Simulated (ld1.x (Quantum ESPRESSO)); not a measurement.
# Te: generating and testing a TM potential

Task: generate the file, and judge it by its errors in other configurations, its logarithmic derivatives, its ghosts and its cutoff.

The numbers are computed with ld1.x (Quantum ESPRESSO) 7.5 (PBE, scalar-relativistic, spin-unpolarised reference atom).

## (1) The design

Typed settings, in words:

* element: tellurium (Te, Z = 52)
* type: norm-conserving Troullier–Martins (Kleinman–Bylander form)
* frozen core: [Kr]
* valence charge: 16
* reference configuration: 4d10 5s2 5p4
* partial waves: 5s (bound): rc 1.80 bohr; 5p (bound): rc 2.25 bohr; 4d (bound): rc 0.80 bohr
* local potential: all-electron potential smoothed inside 0.65 bohr (lloc = -1)
* core correction: not asked for

An earlier all-electron run gives the scale for the radii.

All-electron outer shells of the reference configuration (PBE, scalar-relativistic, ld1.x):

| shell | level (eV) | outermost node (bohr) | outermost maximum (bohr) |
| --- | --- | --- | --- |
| 4s | -164.39 | 0.38 | 0.70 |
| 4p | -114.41 | 0.38 | 0.74 |
| 4d | -41.65 | 0.36 | 0.81 |
| 5s | -15.11 | 0.91 | 1.80 |
| 5p | -5.95 | 1.00 | 2.17 |

## (2) Generation

The input, Te.in:

```
 &input
   title='Te', zed=52., rel=1, dft='PBE', iswitch=3,
   config='[Kr] 4d10 5s2 5p4',
   nld=3, rlderiv=2.45, eminld=-5.0, emaxld=5.0, deld=0.02
 /
 &inputp
   pseudotype=2, tm=.true., lloc=-1, rcloc=0.65,
   nlcc=.false.,
   file_pseudopw='Te.UPF', file_wfcaegen='ae.wfc', file_wfcncgen='nc.wfc', file_beta='beta', file_chi='chi'
 /
3
5S  1  0   2.00   0.00  1.80  1.80  0.0
5P  2  1   4.00   0.00  2.25  2.25  0.0
4D  3  2  10.00   0.00  0.80  0.80  0.0
 &test
   configts(1)='4d10 5s2 5p4'
 /
```

The run is started by

```sh
ld1.x < Te.in > Te.out
```

The output, Te.out (without the banner and most projector matrices):

```text
     Program LD1 v.7.5
     --------------------------- All-electron run ----------------------------

     Te
     scalar relativistic calculation

     atomic number is 52.00
     dft =PBE   lsd =0 sic =0 latt =0  beta=0.20 tr2=1.0E-14
     Exchange-correlation= PBE
                           (   1   4   3   4   0   0   0)
     mesh =1245 r(mesh) =  99.36066 a.u. xmin = -7.00 dx = 0.01250
     1 Ry =  13.60569312 eV, c = 137.03599908

     n l     nl                  e(Ry)          e(Ha)          e(eV)
     1 0     1S 1( 2.00)     -2324.7109     -1162.3555    -31629.3034
     2 0     2S 1( 2.00)      -356.4935      -178.2468     -4850.3414
     2 1     2P 1( 6.00)      -320.0125      -160.0062     -4353.9918
     3 0     3S 1( 2.00)       -70.9437       -35.4718      -965.2379
     3 1     3P 1( 6.00)       -59.0864       -29.5432      -803.9118
     4 0     4S 1( 2.00)       -12.0823        -6.0411      -164.3877
     4 1     4P 1( 6.00)        -8.4089        -4.2045      -114.4091
     3 2     3D 1(10.00)       -41.1631       -20.5816      -560.0531
     4 2     4D 1(10.00)        -3.0615        -1.5307       -41.6533
     5 0     5S 1( 2.00)        -1.1104        -0.5552       -15.1083
     5 1     5P 1( 4.00)        -0.4375        -0.2188        -5.9531

     final scf error:  2.9E-15 reached in  25 iterations

     Etot =  -13588.969734 Ry,   -6794.484867 Ha, -184887.352059 eV

     Ekin =   14238.138353 Ry,    7119.069177 Ha,  193719.741078 eV
     Encl =  -32872.472217 Ry,  -16436.236108 Ha, -447252.769178 eV
     Eh   =    5396.402958 Ry,    2698.201479 Ha,   73421.802621 eV
     Exc  =    -351.038829 Ry,    -175.519414 Ha,   -4776.126579 eV

     normalization and overlap integrals

     s(1S/1S) =  1.000000  <r> =   0.0278  <r2> =    0.0010  r(max) =   0.0178
     s(2S/2S) =  1.000000  <r> =   0.1198  <r2> =    0.0169  r(max) =   0.1014
     s(2P/2P) =  1.000000  <r> =   0.1048  <r2> =    0.0134  r(max) =   0.0810
     s(3S/3S) =  1.000000  <r> =   0.3221  <r2> =    0.1186  r(max) =   0.2934
     s(3P/3P) =  1.000000  <r> =   0.3202  <r2> =    0.1189  r(max) =   0.2861
     s(4S/4S) =  1.000000  <r> =   0.7646  <r2> =    0.6608  r(max) =   0.7038
     s(4P/4P) =  1.000000  <r> =   0.8211  <r2> =    0.7688  r(max) =   0.7399
     s(3D/3D) =  1.000000  <r> =   0.2968  <r2> =    0.1043  r(max) =   0.2372
     s(4D/4D) =  1.000000  <r> =   0.9718  <r2> =    1.1108  r(max) =   0.8076
     s(5S/5S) =  1.000000  <r> =   2.0856  <r2> =    4.9430  r(max) =   1.7972
     s(5P/5P) =  1.000000  <r> =   2.6718  <r2> =    8.2888  r(max) =   2.1679

     ------------------------ End of All-electron run ------------------------

     --------------------- Generating NC pseudopotential ---------------------

      Generating local potential from pseudized AE potential:
      Matching radius rcloc =   0.6500

      Local pseudo, rcloc= 0.653 Estimated cut-off energy=    57.06 Ry

      Wfc   5S  rcut= 1.820  Using Troullier-Martins method

      Wfc   5P  rcut= 2.223  Using Troullier-Martins method

      Wfc   4D  rcut= 0.798  Using Troullier-Martins method

     ------------------- End of pseudopotential generation -------------------

     [... the all-electron block is printed once more ...]


     Computing logarithmic derivative in   2.44129
     Computing logarithmic derivative in   2.44129
     Computing the partial wave expansion
     R is outside the sphere for l=    0 j= 0.00
     R is outside the sphere for l=    1 j= 0.00
     R is outside the sphere for l=    2 j= 0.00

     ---------------------- Testing the pseudopotential ----------------------

     Te
     scalar relativistic calculation

     atomic number is 52.00   valence charge is 16.00
     dft =PBE   lsd =0 sic =0 latt =0  beta=0.20 tr2=1.0E-14
     mesh =1245 r(mesh) =  99.36066 xmin = -7.00 dx = 0.01250

     n l     nl             e AE (Ry)        e PS (Ry)    De AE-PS (Ry)
     3 2     4D   1(10.00)       -3.06146       -3.06123       -0.00023
     1 0     5S   1( 2.00)       -1.11044       -1.11044        0.00001
     2 1     5P   1( 4.00)       -0.43754       -0.43755        0.00000

     eps = 2.6E-15  iter = 17

     Etot =  -13588.969734 Ry,   -6794.484867 Ha, -184887.352059 eV
     Etotps =  -188.694687 Ry,     -94.347344 Ha,   -2567.322010 eV

     Ekin =     130.353270 Ry,      65.176635 Ha,    1773.546590 eV
     Encl =    -495.436112 Ry,    -247.718056 Ha,   -6740.751707 eV
     Ehrt =     160.075459 Ry,      80.037729 Ha,    2177.937568 eV
     Ecxc =     -19.815763 Ry,      -9.907881 Ha,    -269.607188 eV
     Epseu=      36.128459 Ry,      18.064230 Ha,     491.552726 eV

     ---------------------- End of pseudopotential test ----------------------
```

Wall time 2.4 s (1 thread of Neoverse-V1, shared host). (Generation and the later configuration tests together.)

All-electron and pseudo partial waves u(r) = r·R(r), from the program's wave files:

| r (bohr) | 4d AE | 4d PS | 5p AE | 5p PS |
| --- | --- | --- | --- | --- |
| 0.113 | -0.4175 | 0.0212 | -0.0290 | 0.0027 |
| 0.225 | -0.5600 | 0.1427 | 0.1978 | 0.0107 |
| 0.338 | -0.1289 | 0.3725 | 0.0692 | 0.0244 |
| 0.450 | 0.4052 | 0.6334 | -0.1514 | 0.0438 |
| 0.563 | 0.8100 | 0.8671 | -0.2874 | 0.0697 |
| 0.675 | 1.0327 | 1.0366 | -0.3060 | 0.1019 |
| 0.788 | 1.1093 | 1.1093 | -0.2368 | 0.1414 |
| 0.900 | 1.0873 | 1.0873 | -0.1194 | 0.1878 |
| 1.013 | 1.0094 | 1.0094 | 0.0174 | 0.2413 |
| 1.125 | 0.9059 | 0.9059 | 0.1519 | 0.3002 |
| 1.238 | 0.7937 | 0.7937 | 0.2756 | 0.3637 |
| 1.350 | 0.6851 | 0.6851 | 0.3815 | 0.4278 |
| 1.463 | 0.5841 | 0.5841 | 0.4699 | 0.4905 |
| 1.575 | 0.4946 | 0.4946 | 0.5397 | 0.5470 |
| 1.688 | 0.4157 | 0.4157 | 0.5937 | 0.5954 |
| 1.800 | 0.3484 | 0.3484 | 0.6326 | 0.6327 |
| 1.913 | 0.2904 | 0.2904 | 0.6591 | 0.6590 |
| 2.025 | 0.2419 | 0.2419 | 0.6744 | 0.6744 |
| 2.138 | 0.2007 | 0.2007 | 0.6807 | 0.6807 |
| 2.250 | 0.1664 | 0.1664 | 0.6793 | 0.6793 |
| 2.363 | 0.1376 | 0.1376 | 0.6717 | 0.6717 |
| 2.475 | 0.1138 | 0.1138 | 0.6591 | 0.6591 |
| 2.588 | 0.0938 | 0.0938 | 0.6426 | 0.6426 |
| 2.700 | 0.0774 | 0.0774 | 0.6232 | 0.6232 |
| 2.813 | 0.0637 | 0.0637 | 0.6014 | 0.6014 |
| 2.925 | 0.0525 | 0.0525 | 0.5782 | 0.5782 |

## (3) Transferability test

The input, Te.test.in:

```
 &input
   title='Te', zed=52., rel=1, dft='PBE', iswitch=2,
   config='[Kr] 4d10 5s2 5p4'
 /
 &test
   file_pseudo='Te.UPF', nconf=8,
   configts(1)='4d10 5s2 5p4',
   configts(2)='4d10 5s2 5p3',
   configts(3)='4d10 5s2 5p2',
   configts(4)='4d10 5s2 5p1',
   configts(5)='4d10 5s1 5p4',
   configts(6)='4d10 5s0 5p6',
   configts(7)='4d10 5s2 5p4.3',
   configts(8)='4d10 5s1 5p5'
 /
```

The run is started by

```sh
ld1.x < Te.test.in > Te.test.out
```

Te.test.out, the pseudopotential blocks, each with the warnings that came before it:

```text
     ---------------------- Testing the pseudopotential ----------------------

     Te
     scalar relativistic calculation

     atomic number is 52.00   valence charge is 16.00
     dft =PBE   lsd =0 sic =0 latt =0  beta=0.20 tr2=1.0E-14
     mesh =1245 r(mesh) =  99.36066 xmin = -7.00 dx = 0.01250

     n l     nl             e AE (Ry)        e PS (Ry)    De AE-PS (Ry)
     3 2     4D   1(10.00)       -3.06146       -3.06123       -0.00023
     1 0     5S   1( 2.00)       -1.11044       -1.11044        0.00001
     2 1     5P   1( 4.00)       -0.43754       -0.43755        0.00000

     eps = 9.0E-15  iter = 16

     Etot =  -13588.969734 Ry,   -6794.484867 Ha, -184887.352059 eV
     Etotps =  -188.694687 Ry,     -94.347344 Ha,   -2567.322007 eV

     Ekin =     130.353270 Ry,      65.176635 Ha,    1773.546590 eV
     Encl =    -495.436112 Ry,    -247.718056 Ha,   -6740.751703 eV
     Ehrt =     160.075459 Ry,      80.037729 Ha,    2177.937568 eV
     Ecxc =     -19.815763 Ry,      -9.907881 Ha,    -269.607188 eV
     Epseu=      36.128459 Ry,      18.064229 Ha,     491.552725 eV

     ---------------------- End of pseudopotential test ----------------------

     ---------------------- Testing the pseudopotential ----------------------

     Te
     [...]
     n l     nl             e AE (Ry)        e PS (Ry)    De AE-PS (Ry)
     3 2     4D   1(10.00)       -3.72467       -3.71827       -0.00641  !
     1 0     5S   1( 2.00)       -1.72300       -1.72176       -0.00125
     2 1     5P   1( 3.00)       -1.00564       -1.00500       -0.00064

     eps = 3.2E-15  iter = 27

     Etot =  -13588.254684 Ry,   -6794.127342 Ha, -184877.623306 eV
     Etotps =  -187.979746 Ry,     -93.989873 Ha,   -2557.594740 eV
     dEtot_ae =       0.715050 Ry
     dEtot_ps =       0.714941 Ry,   Delta E=       0.000109 Ry

     [...]
     ---------------------- End of pseudopotential test ----------------------

     BEWARE! Errors in PS-KS equations
     Warning: n=2, l=1 expected 0 nodes, found 1
     ---------------------- Testing the pseudopotential ----------------------

     Te
     [...]
     n l     nl             e AE (Ry)        e PS (Ry)    De AE-PS (Ry)
     3 2     4D   1(10.00)       -4.48250       -6.18687        1.70437  !
     1 0     5S   1( 2.00)       -2.40445       -3.90754        1.50309  !
     2 1     5P   1( 2.00)       -1.63930       -1.63930        0.00000

     eps = 5.0E-15  iter = 40

     Etot =  -13586.937253 Ry,   -6793.468626 Ha, -184859.698745 eV
     Etotps =  -185.284122 Ry,     -92.642061 Ha,   -2520.918900 eV
     dEtot_ae =       2.032481 Ry
     dEtot_ps =       3.410566 Ry,   Delta E=      -1.378084 Ry

     [...]
     ---------------------- End of pseudopotential test ----------------------

     BEWARE! Errors in PS-KS equations
     Warning: n=1, l=0 expected 0 nodes, found 1
     ---------------------- Testing the pseudopotential ----------------------

     Te
     [...]
     n l     nl             e AE (Ry)        e PS (Ry)    De AE-PS (Ry)
     3 2     4D   1(10.00)       -5.31680       -6.18687        0.87007  !
     1 0     5S   1( 2.00)       -3.13782       -3.90754        0.76972  !
     2 1     5P   1( 1.00)       -2.32305       -2.25197       -0.07108  !

     eps = 9.2E-15  iter =144

     Etot =  -13584.960316 Ry,   -6792.480158 Ha, -184832.801151 eV
     Etotps =  -184.257494 Ry,     -92.128747 Ha,   -2506.950925 eV
     dEtot_ae =       4.009418 Ry
     dEtot_ps =       4.437193 Ry,   Delta E=      -0.427775 Ry

     [...]
     ---------------------- End of pseudopotential test ----------------------

     ---------------------- Testing the pseudopotential ----------------------

     Te
     [...]
     n l     nl             e AE (Ry)        e PS (Ry)    De AE-PS (Ry)
     3 2     4D   1(10.00)       -3.82493       -3.81688       -0.00805  !
     1 0     5S   1( 1.00)       -1.78038       -1.77775       -0.00262
     2 1     5P   1( 4.00)       -1.05093       -1.04937       -0.00156

     eps = 6.0E-15  iter = 32

     Etot =  -13587.531278 Ry,   -6793.765639 Ha, -184867.780870 eV
     Etotps =  -187.257098 Ry,     -93.628549 Ha,   -2547.762615 eV
     dEtot_ae =       1.438456 Ry
     dEtot_ps =       1.437589 Ry,   Delta E=       0.000867 Ry

     [...]
     ---------------------- End of pseudopotential test ----------------------

     ---------------------- Testing the pseudopotential ----------------------

     Te
     [...]
     n l     nl             e AE (Ry)        e PS (Ry)    De AE-PS (Ry)
     3 2     4D   1(10.00)       -3.25492       -3.25249       -0.00242
     1 0     5S   1( 0.00)       -1.21726       -1.21532       -0.00194
     2 1     5P   1( 6.00)       -0.51619       -0.51494       -0.00125

     eps = 4.8E-15  iter = 14

     Etot =  -13587.595200 Ry,   -6793.797600 Ha, -184868.650577 eV
     Etotps =  -187.320590 Ry,     -93.660295 Ha,   -2548.626468 eV
     dEtot_ae =       1.374534 Ry
     dEtot_ps =       1.374097 Ry,   Delta E=       0.000437 Ry

     [...]
     ---------------------- End of pseudopotential test ----------------------

     ---------------------- Testing the pseudopotential ----------------------

     Te
     [...]
     n l     nl             e AE (Ry)        e PS (Ry)    De AE-PS (Ry)
     3 2     4D   1(10.00)       -2.88558       -2.88658        0.00099
     1 0     5S   1( 2.00)       -0.94445       -0.94468        0.00023
     2 1     5P   1( 4.30)       -0.28375       -0.28386        0.00011

     eps = 4.6E-15  iter = 32

     Etot =  -13589.077671 Ry,   -6794.538835 Ha, -184888.820609 eV
     Etotps =  -188.802673 Ry,     -94.401336 Ha,   -2568.791226 eV
     dEtot_ae =      -0.107936 Ry
     dEtot_ps =      -0.107986 Ry,   Delta E=       0.000049 Ry

     [...]
     ---------------------- End of pseudopotential test ----------------------

     ---------------------- Testing the pseudopotential ----------------------

     Te
     [...]
     n l     nl             e AE (Ry)        e PS (Ry)    De AE-PS (Ry)
     3 2     4D   1(10.00)       -3.16026       -3.15948       -0.00078
     1 0     5S   1( 1.00)       -1.16552       -1.16476       -0.00076
     2 1     5P   1( 5.00)       -0.47804       -0.47750       -0.00053

     eps = 9.4E-15  iter = 39

     Etot =  -13588.289507 Ry,   -6794.144754 Ha, -184878.097105 eV
     Etotps =  -188.014501 Ry,     -94.007251 Ha,   -2558.067604 eV
     dEtot_ae =       0.680227 Ry
     dEtot_ps =       0.680186 Ry,   Delta E=       0.000040 Ry

     [...]
     ---------------------- End of pseudopotential test ----------------------
```

2 tests gave no usable energy difference (4d10 5s2 5p2; 4d10 5s2 5p1).

Excitation and ionisation energies from 4d10 5s2 5p4, with the error of the potential.

```tsv
valence configuration	charge	ΔE all-electron (eV)	error AE − PS (meV)
4d10 5s2 5p3	+1	9.729	+1.5
4d10 5s1 5p4	+1	19.571	+12
4d10 5s0 5p6	0	18.701	+5.9
4d10 5s2 5p4.3	-0.3	-1.469	+0.7
4d10 5s1 5p5	0	9.255	+0.5
```

## (4) Scattering by logarithmic derivatives

Taken from the files of the generation run. The phase is arctan(r·u′/u) with u = r·R, unwrapped, with energies in Ry. A pole is an energy at which the radial function vanishes at the test radius. The pseudo phase is shifted by a multiple of π to meet the all-electron one at the reference energy. Levels narrower than the energy grid can be missing from the poles. The last column is the largest difference on the grid between −1 and +1 Ry.

```tsv
channel	radius (bohr)	reference (Ry)	poles AE	poles PS	window around the reference with phases within 0.05 rad (Ry)	largest difference near zero (rad)
s	2.44	-1.11	0.30	0.29	below 3.3	0.002
p	2.44	-0.44	1.74	1.42, 3.91	below 1.6	0.021
d	2.44	-3.06	-3.01, 4.25	-3.01, 4.18	the whole range	0.018
```

Phases (rad) along the scan:

| E (Ry) | p AE | p PS | d AE | d PS |
| --- | --- | --- | --- | --- |
| -5.00 | 1.364 | 1.363 | 1.379 | 1.379 |
| -4.48 | 1.349 | 1.347 | 1.365 | 1.365 |
| -3.96 | 1.329 | 1.327 | 1.343 | 1.343 |
| -3.44 | 1.303 | 1.301 | 1.287 | 1.287 |
| -2.92 | 1.267 | 1.264 | -1.681 | -1.681 |
| -2.40 | 1.214 | 1.210 | -1.792 | -1.792 |
| -1.88 | 1.125 | 1.120 | -1.833 | -1.833 |
| -1.36 | 0.943 | 0.938 | -1.877 | -1.877 |
| -0.84 | 0.449 | 0.445 | -1.936 | -1.937 |
| -0.32 | -0.634 | -0.634 | -2.029 | -2.030 |
| 0.20 | -1.202 | -1.209 | -2.201 | -2.204 |
| 0.72 | -1.406 | -1.422 | -2.600 | -2.611 |
| 1.24 | -1.508 | -1.537 | -3.467 | -3.488 |
| 1.76 | -1.573 | -1.633 | -4.139 | -4.152 |
| 2.28 | -1.623 | -1.791 | -4.414 | -4.422 |
| 2.80 | -1.667 | -3.737 | -4.546 | -4.552 |
| 3.32 | -1.711 | -4.597 | -4.624 | -4.629 |
| 3.84 | -1.763 | -4.704 | -4.678 | -4.683 |
| 4.36 | -1.833 | -4.760 | -4.721 | -4.726 |
| 4.88 | -1.943 | -4.804 | -4.757 | -4.764 |

## (5) Plane-wave convergence, by spherical Bessel functions

This step uses the generator's waves and projectors in a separate script. Basis: spherical Bessel functions vanishing at 20 bohr, q² up to the cutoff; potential fixed at the reference.

All-electron valence levels (Ry): 5s -1.1104, 5p -0.4375, 4d -3.0615. The lowest levels of each channel (Ry) by cutoff; the last column sums, over occupied levels, occupation times the distance from the level at 400 Ry. A positive value at high cutoff is not a bound level.

| cutoff (Ry) | s #1 | s #2 | s #3 | p #1 | p #2 | d #1 | f #1 | Σ f·Δε (mRy) |
| --- | --- | --- | --- | --- | --- | --- | --- | --- |
| 8 | -5.7655 | -1.0490 | -0.0306 | -0.4323 | 0.0249 | -0.1217 | 0.1128 | 29537.9 |
| 15 | -17.5785 | -1.1003 | -0.0375 | -0.4364 | 0.0248 | -0.6362 | 0.1128 | 24273.9 |
| 25 | -32.8022 | -1.1058 | -0.0376 | -5.7931 | -0.4369 | -1.5207 | 0.1128 | 15416.9 |
| 40 | -46.6066 | -1.1103 | -0.0377 | -14.1421 | -0.4375 | -2.4844 | 0.1128 | 5768.3 |
| 55 | -53.1815 | -1.1104 | -0.0386 | -19.9192 | -0.4375 | -2.8555 | 0.1128 | 2056.4 |
| 90 | -59.8550 | -2.9628 | -1.1104 | -26.9752 | -0.4375 | -3.0296 | 0.1128 | 315.8 |
| 120 | -61.8521 | -5.3380 | -1.1104 | -29.6805 | -0.4375 | -3.0458 | 0.1128 | 153.7 |
| 180 | -62.9963 | -7.4622 | -1.1104 | -31.1858 | -0.4375 | -3.0565 | 0.1128 | 46.9 |
| 230 | -63.1519 | -7.9099 | -1.1104 | -31.4692 | -0.4375 | -3.0602 | 0.1128 | 9.2 |
| 260 | -63.1773 | -8.0019 | -1.1104 | -31.5118 | -0.4375 | -3.0608 | 0.1128 | 3.5 |
| 400 | -63.1943 | -8.0747 | -1.1104 | -31.5417 | -0.4375 | -3.0612 | 0.1128 | 0.0 |

The sum stays within 10 mRy from 230 Ry and within 1 mRy only somewhere over 300 Ry. The sum leaves out empty levels, which can need more. Ghost test: ghost states, bound below the all-electron valence or empty levels of the same l: s at -859.8 eV, p at -429.1 eV, s at -109.9 eV.

## (6) Results

| quantity | value |
| --- | --- |
| cutoffs for 10 and 1 mRy, occupied levels | 230 Ry and over 300 Ry |
| bound ghosts | s at -859.80 eV, p at -429.15 eV, s at -109.86 eV |
| largest test error (AE − PS) | +12 meV, for 4d10 5s1 5p4 (2 tests unsolved) |
| largest phase difference near zero energy, channels read | 0.021 rad |

What this shows: It has a bound ghost (s, p), a state that the atom doesn't have, and that rules the file out. By total energies transferability is good where solved: the largest error is 12 meV on 19.6 eV, for 4d10 5s1 5p4. Atomic tests can pass in spite of a ghost, since they solve only for the levels asked. Of the tests 2 gave no usable energy difference, which is a warning in itself. By its cutoff, 230 Ry for the looser tolerance, it is very hard. The tighter tolerance needs over 300 Ry, and converged work needs a cutoff nearer that. The slowest occupied level is 4d: taken alone it needs 230 Ry to come within 1 mRy, against 35 Ry for 5s. Near zero energy the phases of the channels with partial waves agree within 0.021 rad. All of this concerns the isolated atom, not yet a solid.
